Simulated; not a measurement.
**Ga3C: one candidate structure**

Where does Ga3C go from the start given, ReO3 type (Pm-3m, No. 221)?

Program: an electronic-structure code. Level of theory: DFT PBE, scalar-relativistic, plane waves, PAW. These are calculated values, not measurements.

2 further runs of the same task are left out: 2 set aside as unsound or not needed.

### 1 The system as given

The structure is cubic, space group Pm-3m (No. 221). Conventional cell: a = 4.239 Å, b = 4.239 Å, c = 4.239 Å, α = 90.00°, β = 90.00°, γ = 90.00°. Ga (site symmetry 4/mmm) has 2 C at 2.12 Å as nearest neighbours. Around C (site symmetry m-3m) lie 6 Ga at 2.12 Å.

As a file:

```xyz
4
Lattice="4.2388 0.0000 0.0000 0.0000 4.2388 0.0000 0.0000 0.0000 4.2388" Properties=species:S:1:pos:R:3 pbc="T T T"
Ga    2.1194    0.0000    0.0000
Ga    0.0000    2.1194    0.0000
Ga    0.0000    0.0000    2.1194
C     0.0000    0.0000    0.0000
```

### 2 Probe: one point at the start

input.yaml reads:

```yaml
crystal:
  lattice:
    - [4.2388494484, 0.0, 0.0]
    - [0.0, 4.2388494484, 0.0]
    - [0.0, 0.0, 4.2388494484]
  atoms:
    - { symbol: Ga, position: [0.5, 0.0, 0.0] }
    - { symbol: Ga, position: [0.0, 0.5, 0.0] }
    - { symbol: Ga, position: [0.0, 0.0, 0.5] }
    - { symbol: C, position: [0.0, 0.0, 0.0] }
basis:
  ecutwfc: 420
kpoints:
  mp_grid: { grid: [4, 4, 4] }
hamiltonian:
  xc: pbe
scf:
  occupations: { method: gaussian, width: 0.1 }
  lower_state_search: "off"
output:
  forces: true
  stress: true
  eigenvalues: true
```

Command:

```sh
$ dft run input.yaml --threads 1 --pin off --max-ram 2560MiB --backend cpu --events-out ev --progress --plain --runs-dir out
```

Log, cut to the lines that bear on the results:

```text
Warning: RAYON_NUM_THREADS=1 ignored (pool sized by the plan → 1); use --threads N
[...]
Pseudopotentials: kind: paw
Pseudopotential: Ga, paw, valence charge 13, recommended cutoff 420 eV (normal), Ga.paw
Pseudopotential: C, paw, valence charge 4, recommended cutoff 420 eV (normal), C.paw
Functional definition: PBE
[...]
Crystal: 4 atoms, lattice volume = 76.163 Å³
Basis set: ecut = 420 eV, 1503 PW (Γ), exchange–correlation on 60×60×60 points (8 copies of the dense FFT grid, shifted against one another)
Bands: 26, of which v1, the nominal top of the filled ones, is band 22 counted from 1 (21 counted from 0)
Symmetry: 48 space group operations
Space group: Pm-3m (ITA 221), of the structure as read, at distance tolerance 4.2e-5 Å
[...]
SCF converged after 6 iterations
Free energy (F): -11595.397019 eV
[...]
E sigma→0 (E₀):  -11595.392993 eV
Entropy (-TS):   -0.008053 eV (-2.013 meV/atom)
Fermi energy:    7.607105 eV
[...]
--- Forces (eV/Å), atoms counted from 1 ---
  atom   1  Ga     0.00000000    -0.00000000    -0.00000000
  atom   2  Ga     0.00000000    -0.00000000    -0.00000000
  atom   3  Ga     0.00000000     0.00000000    -0.00000000
  atom   4  C     -0.00000000     0.00000000     0.00000000
[...]
--- Stress (GPa, compression-positive) ---
        0.181319      -0.000000       0.000000
       -0.000000       0.181319       0.000000
        0.000000       0.000000       0.181319
  P = ⅓ Tr σ = 0.1813 GPa (1.813 kbar)
--- Band table (eV; the first three rows and the last of 10) ---
[... band rows left out ...]
[...]
```

It took 2.5 s on 1 thread of Intel Xeon Platinum 8259CL at 2.50GHz (Skylake/Cascade Lake), shared host; peak memory 0.37 GiB.

Read-out: pressure 0.2 GPa, largest force 0.00 eV/Å, gap on this mesh none (metal). By this gap the next run takes a mesh of 12×12×12.

### 3 The relaxation

Changes to input.yaml since step 2:

```diff
@@ -13,3 +13,3 @@
 kpoints:
-  mp_grid: { grid: [4, 4, 4] }
+  mp_grid: { grid: [12, 12, 12] }
 hamiltonian:
@@ -18,3 +18,2 @@
   occupations: { method: gaussian, width: 0.1 }
-  lower_state_search: "off"
 output:
@@ -23 +22,6 @@
   eigenvalues: true
+relax:
+  adjacent_minimum: "off"
+  f_tol: 0.01
+  max_steps: 80
+  cell: { stress_tol: 0.05 }
```

Command:

```sh
$ dft run input.yaml --threads 1 --pin off --max-ram 2560MiB --backend cpu --events-out ev --progress --plain --runs-dir out
```

Log:

```text
Warning: RAYON_NUM_THREADS=1 ignored (pool sized by the plan → 1); use --threads N
Engine: dft, x86_64-unknown-linux-gnu
[... 4 set-up lines as earlier in the session ...]
  parameter kappa = 0.804
  parameter beta = 0.06672455060314922
  exchange = pbe_x(kappa = kappa, mu = beta*pi^2/3)
  correlation = pbe_c(beta = beta)
Crystal: 4 atoms, lattice volume = 76.163 Å³
Basis set: ecut = 420 eV, 1503 PW (Γ), exchange–correlation on 60×60×60 points (8 copies of the dense FFT grid, shifted against one another)
Bands: 26, of which v1, the nominal top of the filled ones, is band 22 counted from 1 (21 counted from 0)
[... 2 set-up lines as earlier in the session ...]
k-points: 84 of 1728
Non-local potential: Ga, projectors of the file, l = 0: 2, l = 1: 2, l = 2: 3, l = 3: 1
Non-local potential: C, projectors of the file, l = 0: 2, l = 1: 2, l = 2: 1
PAW form: soft (Blöchl's): semilocal exchange-correlation on the pseudo side does not see the compensation charge
PAW one-centre angular grid: Ga, 590 points (default); XC on 64 Gauss nodes
PAW one-centre angular grid: C, 110 points (default); XC on 64 Gauss nodes
Initial density: superposition of atomic densities (neutral atoms: chi_scale 0, normalization atom), corrected by the library's trained network
Initial wavefunctions: pseudopotential atomic-orbital guess
Functional: x = pbe(κ = 0.804, μ = 0.2195149727645171), c = pbe(β = 0.06672455060314922)
SCF iter   1: F=—  HF=-11595.726559 eV  |F-HF|=—  |Δ(HF+E_count)|=         —  Δρ=2.63e-3  dr2=5.06e-3  ethr=1.77e-3  ⟨swp⟩=6.1  Hψ=8529  notcnv=0
preconditioner: auto → LDOS  [metal: Δε(μ)=0.031 eV  Ē_g=14.572 eV  σ=0.100 eV  W_gap=0.17  n_scr=18 (ndim 8)  ℏωp=27.9 eV  f_vac=0.042  D(μ)=2.42/eV (n_scr^D=18)  β→1.0]
SCF iter   2: F=—  HF=-11595.726421 eV  |F-HF|=—  |Δ(HF+E_count)|=   1.37e-4  Δρ=9.39e-4  dr2=5.03e-4  ethr=1.18e-5  ⟨swp⟩=2.1  Hψ=4559  notcnv=0
SCF iter   3: F=—  HF=-11595.726531 eV  |F-HF|=—  |Δ(HF+E_count)|=   1.09e-4  Δρ=6.69e-4  dr2=2.25e-4  ethr=1.17e-6  ⟨swp⟩=2.0  Hψ=3983  notcnv=0
SCF iter   4: F=—  HF=-11595.726339 eV  |F-HF|=—  |Δ(HF+E_count)|=   1.92e-4  Δρ=1.33e-4  dr2=2.23e-5  ethr=5.22e-7  ⟨swp⟩=2.0  Hψ=3974  notcnv=0
SCF iter   5: F=—  HF=-11595.726316 eV  |F-HF|=—  |Δ(HF+E_count)|=   2.35e-5  Δρ=2.47e-5  dr2=7.06e-7  ethr=5.19e-8  ⟨swp⟩=2.0  Hψ=2654  notcnv=0
SCF iter   6: F=-11595.726316 eV  HF=-11595.726316 eV  |F-HF|=5.09e-9  |Δ(HF+E_count)|=   2.66e-7  Δρ=3.15e-6  dr2=1.02e-8  ethr=2.33e-10  ⟨swp⟩=6.4  Hψ=9779  notcnv=0
SCF 1 converged in 6 iterations: F = -11595.726316 eV  dr2 = 1.02e-8
relax step   1: F+E_penalty+E_count = -11595.72631603 eV  Δ(F+E_penalty+E_count) = +0.000e0 eV  max|allowed force component| = 6.797e-29 eV/Å  Δτ_max = 0.0000 Å  P = +4.212 GPa  Ω = 76.163 Å³  (6 SCF iters, dr2 threshold 1.00e-7 eV, accepted)
Crystal: 4 atoms, lattice volume = 79.386 Å³
Basis set: ecut = 420 eV, 1551 PW (Γ), exchange–correlation on 60×60×60 points (8 copies of the dense FFT grid, shifted against one another)
Initial density: handed on by an earlier stage of this run
Initial wavefunctions: those handed on with the density
iter 1 solved again at ethr=6.80e-5 eV; its pass at ethr=3.10e-3 eV (dr2=2.93e-2 eV) is discarded
SCF iter   1: F=—  HF=-11595.788321 eV  |F-HF|=—  |Δ(HF+E_count)|=         —  Δρ=4.65e-3  dr2=2.97e-2  ethr=6.80e-5  ⟨swp⟩=1.0  Hψ=11330  notcnv=0
preconditioner: auto → LDOS  [metal: Δε(μ)=0.006 eV  Ē_g=14.484 eV  σ=0.100 eV  W_gap=0.03  n_scr=18 (ndim 8)  ℏωp=27.3 eV  f_vac=0.046  D(μ)=2.37/eV (n_scr^D=18)  β→1.0]
SCF iter   2: F=—  HF=-11595.782223 eV  |F-HF|=—  |Δ(HF+E_count)|=   6.10e-3  Δρ=9.75e-4  dr2=1.35e-3  ethr=6.80e-5  ⟨swp⟩=2.0  Hψ=2745  notcnv=0
SCF iter   3: F=—  HF=-11595.782232 eV  |F-HF|=—  |Δ(HF+E_count)|=   8.24e-6  Δρ=6.79e-4  dr2=2.21e-4  ethr=3.13e-6  ⟨swp⟩=2.0  Hψ=3998  notcnv=0
SCF iter   4: F=—  HF=-11595.781993 eV  |F-HF|=—  |Δ(HF+E_count)|=   2.39e-4  Δρ=1.39e-4  dr2=1.61e-5  ethr=5.13e-7  ⟨swp⟩=2.0  Hψ=3998  notcnv=0
SCF iter   5: F=—  HF=-11595.781966 eV  |F-HF|=—  |Δ(HF+E_count)|=   2.67e-5  Δρ=2.46e-5  dr2=1.03e-6  ethr=3.74e-8  ⟨swp⟩=2.0  Hψ=3940  notcnv=0
SCF iter   6: F=-11595.781966 eV  HF=-11595.781966 eV  |F-HF|=1.09e-8  |Δ(HF+E_count)|=   8.48e-8  Δρ=5.99e-6  dr2=5.79e-8  ethr=9.30e-10  ⟨swp⟩=5.6  Hψ=9760  notcnv=0
SCF 2 converged in 6 iterations: F = -11595.781966 eV  dr2 = 5.79e-8
relax step   2: F+E_penalty+E_count = -11595.78196608 eV  Δ(F+E_penalty+E_count) = -5.565e-2 eV  max|allowed force component| = 3.188e-30 eV/Å  Δτ_max = 0.0000 Å  P = +1.625 GPa  Ω = 79.386 Å³  energy of the carried Pulay correction = -2.158e-3 eV  (6 SCF iters, dr2 threshold 4.00e-7 eV, accepted)
Crystal: 4 atoms, lattice volume = 81.553 Å³
Basis set: ecut = 420 eV, 1575 PW (Γ), exchange–correlation on 60×60×60 points (8 copies of the dense FFT grid, shifted against one another)
iter 1 solved again at ethr=2.69e-5 eV; its pass at ethr=3.10e-3 eV (dr2=1.16e-2 eV) is discarded
SCF iter   1: F=—  HF=-11595.794976 eV  |F-HF|=—  |Δ(HF+E_count)|=         —  Δρ=2.86e-3  dr2=1.18e-2  ethr=2.69e-5  ⟨swp⟩=1.1  Hψ=11601  notcnv=0
preconditioner: auto → LDOS  [metal: Δε(μ)=0.043 eV  Ē_g=14.386 eV  σ=0.100 eV  W_gap=0.24  n_scr=18 (ndim 8)  ℏωp=27.0 eV  f_vac=0.050  D(μ)=1.93/eV (n_scr^D=18)  β→1.0]
SCF iter   2: F=—  HF=-11595.792467 eV  |F-HF|=—  |Δ(HF+E_count)|=   2.51e-3  Δρ=4.29e-4  dr2=9.24e-5  ethr=2.69e-5  ⟨swp⟩=2.0  Hψ=2691  notcnv=0
SCF iter   3: F=—  HF=-11595.792524 eV  |F-HF|=—  |Δ(HF+E_count)|=   5.75e-5  Δρ=4.60e-4  dr2=9.71e-5  ethr=2.15e-7  ⟨swp⟩=3.6  Hψ=5206  notcnv=0
SCF iter   4: F=—  HF=-11595.792403 eV  |F-HF|=—  |Δ(HF+E_count)|=   1.22e-4  Δρ=7.34e-5  dr2=3.00e-6  ethr=2.15e-7  ⟨swp⟩=2.0  Hψ=3999  notcnv=0
SCF iter   5: F=-11595.792401 eV  HF=-11595.792401 eV  |F-HF|=3.25e-9  |Δ(HF+E_count)|=   1.21e-6  Δρ=8.50e-6  dr2=1.39e-7  ethr=9.30e-10  ⟨swp⟩=7.0  Hψ=11206  notcnv=0
SCF 3 converged in 5 iterations: F = -11595.792401 eV  dr2 = 1.39e-7
relax step   3: F+E_penalty+E_count = -11595.79240131 eV  Δ(F+E_penalty+E_count) = -1.044e-2 eV  max|allowed force component| = 3.928e-30 eV/Å  Δτ_max = 0.0000 Å  P = +0.158 GPa  Ω = 81.553 Å³  energy of the carried Pulay correction = -3.560e-3 eV  (5 SCF iters, dr2 threshold 4.00e-7 eV, accepted)
Crystal: 4 atoms, lattice volume = 81.801 Å³
iter 1 solved again at ethr=3.26e-7 eV; its pass at ethr=3.10e-3 eV (dr2=1.40e-4 eV) is discarded
SCF iter   1: F=—  HF=-11595.792420 eV  |F-HF|=—  |Δ(HF+E_count)|=         —  Δρ=3.17e-4  dr2=1.46e-4  ethr=3.26e-7  ⟨swp⟩=2.0  Hψ=11135  notcnv=0
preconditioner: auto → LDOS  [metal: Δε(μ)=0.051 eV  Ē_g=14.359 eV  σ=0.100 eV  W_gap=0.28  n_scr=18 (ndim 8)  ℏωp=26.9 eV  f_vac=0.050  D(μ)=1.77/eV (n_scr^D=6)  β→1.0]
SCF iter   2: F=—  HF=-11595.792390 eV  |F-HF|=—  |Δ(HF+E_count)|=   3.04e-5  Δρ=5.58e-5  dr2=1.81e-6  ethr=3.26e-7  ⟨swp⟩=2.0  Hψ=2690  notcnv=0
SCF iter   3: F=—  HF=-11595.792367 eV  |F-HF|=—  |Δ(HF+E_count)|=   2.21e-5  Δρ=1.09e-5  dr2=8.35e-8  ethr=1.46e-10  ⟨swp⟩=7.3  Hψ=11743  notcnv=0
SCF iter   4: F=—  HF=-11595.792367 eV  |F-HF|=—  |Δ(HF+E_count)|=   1.34e-9  Δρ=9.68e-6  dr2=4.97e-8  ethr=1.46e-10  ⟨swp⟩=5.6  Hψ=10145  notcnv=0
SCF iter   5: F=-11595.792367 eV  HF=-11595.792367 eV  |F-HF|=1.65e-8  |Δ(HF+E_count)|=   3.62e-8  Δρ=3.41e-6  dr2=8.74e-9  ethr=1.16e-10  ⟨swp⟩=4.0  Hψ=7953  notcnv=0
SCF 4 converged in 5 iterations: F = -11595.792367 eV  dr2 = 8.74e-9
relax step   4: F+E_penalty+E_count = -11595.79236741 eV  Δ(F+E_penalty+E_count) = +3.391e-5 eV  max|allowed force component| = 3.127e-30 eV/Å  Δτ_max = 0.0000 Å  P = +0.003 GPa  Ω = 81.801 Å³  energy of the carried Pulay correction = -3.718e-3 eV  (5 SCF iters, dr2 threshold 6.27e-8 eV, accepted)
Initial wavefunctions: pseudopotential atomic-orbital guess (no wavefunctions were taken with the density)
iter 1 solved again at ethr=6.67e-8 eV; its pass at ethr=3.10e-3 eV (dr2=2.87e-5 eV) is discarded
SCF iter   1: F=—  HF=-11595.786909 eV  |F-HF|=—  |Δ(HF+E_count)|=         —  Δρ=8.77e-4  dr2=3.73e-5  ethr=6.67e-8  ⟨swp⟩=3.0  Hψ=13715  notcnv=0
preconditioner: auto → LDOS  [metal: Δε(μ)=0.047 eV  Ē_g=14.358 eV  σ=0.100 eV  W_gap=0.26  n_scr=18 (ndim 8)  ℏωp=26.9 eV  f_vac=0.050  D(μ)=1.75/eV (n_scr^D=6)  β→1.0]
SCF iter   2: F=—  HF=-11595.796629 eV  |F-HF|=—  |Δ(HF+E_count)|=   9.72e-3  Δρ=9.03e-5  dr2=8.25e-6  ethr=6.67e-8  ⟨swp⟩=2.9  Hψ=4116  notcnv=0
SCF iter   3: F=—  HF=-11595.796624 eV  |F-HF|=—  |Δ(HF+E_count)|=   5.09e-6  Δρ=5.10e-5  dr2=2.80e-6  ethr=1.92e-8  ⟨swp⟩=2.0  Hψ=3962  notcnv=0
SCF iter   4: F=—  HF=-11595.796622 eV  |F-HF|=—  |Δ(HF+E_count)|=   2.05e-6  Δρ=3.66e-5  dr2=1.09e-6  ethr=6.51e-9  ⟨swp⟩=2.0  Hψ=3993  notcnv=0
SCF iter   5: F=—  HF=-11595.796630 eV  |F-HF|=—  |Δ(HF+E_count)|=   8.18e-6  Δρ=4.29e-6  dr2=1.39e-8  ethr=2.53e-9  ⟨swp⟩=3.0  Hψ=4058  notcnv=0
SCF iter   6: F=—  HF=-11595.796630 eV  |F-HF|=—  |Δ(HF+E_count)|=   2.39e-8  Δρ=6.33e-7  dr2=3.47e-10  ethr=3.22e-11  ⟨swp⟩=2.9  Hψ=4089  notcnv=0
SCF iter   7: F=-11595.796630 eV  HF=-11595.796630 eV  |F-HF|=1.82e-11  |Δ(HF+E_count)|=  7.97e-10  Δρ=1.39e-7  dr2=2.60e-11  ethr=1.00e-12  ⟨swp⟩=5.0  Hψ=8212  notcnv=0
SCF 5 converged in 7 iterations: F = -11595.796630 eV  dr2 = 2.60e-11
relax step   5: F+E_penalty+E_count = -11595.79663019 eV  Δ(F+E_penalty+E_count) = -4.263e-3 eV  max|allowed force component| = 3.464e-30 eV/Å  Δτ_max = 0.0000 Å  P = +0.036 GPa  Ω = 81.801 Å³  stress off target by 3.62e-2 GPa  SCF on the basis re-selected at this cell (its energy is not comparable with the rows above)  (7 SCF iters)
basis re-selected at this cell: Δ(F+E_penalty+E_count) = -4.263e-3 eV, ΔP = +0.034 GPa vs the last step (what re-selecting the basis moved, of the pressure what is left beyond the Pulay correction that the steps carried, after the strain that the cell walked since its last selection, with what the two solves' SCF thresholds leave and, on support functions, any second-order correction that the steps lacked; it is no measure of the basis error at this ecutwfc). This SCF's stress stands 3.62e-2 GPa from its target on what of the cell is left free (relax.cell.stress_tol is 5.00e-2 GPa) and its largest allowed force component is 3.46e-30 eV/Å (relax.f_tol is 1.00e-2 eV/Å): within both
SCF converged after 7 iterations
Free energy (F): -11595.796630 eV
Harris-Foulkes:  -11595.796630 eV  (|F-HF|=1.82e-11)
Internal energy: -11595.787857 eV  (E = F + TS)
E sigma→0 (E₀):  -11595.792244 eV
Entropy (-TS):   -0.008773 eV (-2.193 meV/atom)
Fermi energy:    6.810392 eV
--- Per-component energies (eV) ---
  E_band       = -227.559098
  E_kinetic    = 425.331350
  E_local      = -6541.545044  (includes V_loc(G=0)·N_el)
  E_nonlocal   = 1297.410166
  E_hartree    = 3024.090530
  E_xc         = -252.813219
  E_vxc        = -229.494436  (∫ρ·V_xc dr)
  E_paw        = -6057.768644  (= ΣΔE_a)
  E_vpaw       = -1227.442168  (= ΣTr[D̂ρ^β])
  E_aug_tail   = -0.000263  (compensation charges beyond the density's cutoff)
  E_ewald      = -3490.492734
  E_smearing   = -0.008773  (= −TS)
  E_closure    = -0.000000  (closes the sum)
  Σ components = -11595.796630   (vs F -11595.796630, Δ=0.00e0)
--- Forces (eV/Å), atoms counted from 1 ---
  atom   1  Ga    -0.00000000     0.00000000     0.00000000
  atom   2  Ga     0.00000000     0.00000000    -0.00000000
  atom   3  Ga     0.00000000     0.00000000     0.00000000
  atom   4  C     -0.00000000    -0.00000000    -0.00000000
  max |Σ_I F_I| component: 3.91e-30 eV/Å
--- Stress (GPa, compression-positive) ---
        0.036180       0.000000      -0.000000
        0.000000       0.036180       0.000000
       -0.000000       0.000000       0.036180
  P = ⅓ Tr σ = 0.0362 GPa (0.362 kbar)
--- Band table (eV; the first three rows and the last of 84) ---
  k-point 0: bands = ["-9.0618", "-8.3484", "-8.3484", "-8.3484", "-8.2911", "-8.2911", "-8.2001", "-8.2001", "-8.2001", "-8.1465", "-8.1465", "-8.1220", "-8.0482", "-8.0482", "-8.0482", "-5.6982", "1.8760", "1.8760", "1.8760", "3.0201", "4.1515", "4.1515", "10.0955", "10.0955", "10.0955", "11.8061"]
  k-point 1: bands = ["-9.0466", "-8.3474", "-8.3444", "-8.3444", "-8.2904", "-8.2883", "-8.2010", "-8.2002", "-8.2002", "-8.1532", "-8.1464", "-8.1242", "-8.0540", "-8.0540", "-8.0482", "-5.6832", "1.3856", "1.9031", "1.9031", "3.2233", "4.1798", "4.5569", "9.9439", "10.0363", "10.0363", "11.5136"]
  k-point 2: bands = ["-9.0034", "-8.3447", "-8.3326", "-8.3326", "-8.2887", "-8.2802", "-8.2036", "-8.2007", "-8.2007", "-8.1728", "-8.1462", "-8.1307", "-8.0708", "-8.0708", "-8.0482", "-5.6399", "0.5952", "1.9792", "1.9792", "3.3815", "4.2606", "5.5264", "9.6090", "9.8237", "9.8237", "10.8761"]
  k-point 83: bands = ["-8.4086", "-8.4086", "-8.4086", "-8.2988", "-8.2768", "-8.2768", "-8.2768", "-8.1811", "-8.1811", "-8.1674", "-8.1674", "-8.1674", "-8.0881", "-8.0881", "-8.0881", "-5.1944", "0.0264", "0.0264", "0.0264", "4.8795", "4.8795", "4.8795", "9.8429", "10.0572", "10.0572", "10.0572"]
--- Relaxed structure (4 steps of the walk, 4 accepted, 1 SCFs on fresh bases) ---
  F+E_penalty+E_count = -11595.79663019 eV   max|allowed force component| = 3.464e-30 eV/Å   (the final SCF, on the basis selected at the relaxed cell)
  cell:  # Å, volume = 81.8014 Å³
    - [4.340971611134863, 8.82717891177483e-34, 2.5679065925163143e-34]
    - [8.82717891177483e-34, 4.340971611134863, -3.209883240645393e-35]
    - [2.5679065925163143e-34, -3.209883240645393e-35, 4.340971611134863]
  atoms:
    - { symbol: Ga, position: [0.5, 3.180464362989e-34, 3.786267098804726e-36] }
    - { symbol: Ga, position: [-1.3251934845786393e-34, 0.5, 3.4076403889166717e-35] }
    - { symbol: Ga, position: [-3.7484044278080123e-34, -1.968858891374331e-34, 0.5] }
    - { symbol: C, position: [3.2183270339770392e-34, -1.3630561555666432e-34, -5.679400648194684e-35] }
```

It took 70 s on 1 thread of Intel Xeon Platinum 8259CL at 2.50GHz (Skylake/Cascade Lake), shared host; peak memory 0.5 GiB.

The steps of the relaxation:

| step | energy from step 1 (eV/cell) | largest force component (eV/Å) | pressure (GPa) | volume (Å³) |
| --- | --- | --- | --- | --- |
| 1 | 0.0000 | 0.0000 | 4.21 | 76.16 |
| 2 | -0.0557 | 0.0000 | 1.63 | 79.39 |
| 3 | -0.0661 | 0.0000 | 0.16 | 81.55 |
| 4 | -0.0661 | 0.0000 | 0.00 | 81.80 |
| 5 | -0.0703 | 0.0000 | 0.04 | 81.80 |

Step 1 is the start. Step 5 repeats the geometry before it on a plane-wave basis chosen anew for that cell, so its energy need not be comparable with the rows above.

|  | before | after | change |
| --- | --- | --- | --- |
| a (Å) | 4.239 | 4.341 | +2.4 % |
| b (Å) | 4.239 | 4.341 | +2.4 % |
| c (Å) | 4.239 | 4.341 | +2.4 % |
| volume (Å³/atom) | 19.04 | 20.45 | +7.4 % |
| shortest distance (Å) | 2.119 | 2.170 | +2.4 % |
| space group (0.01 Å) | Pm-3m | Pm-3m | same |

Forces and stress were held to the start's 48 operations: a distortion of lower symmetry was not tested.

(Continued in part 2 of 3.)
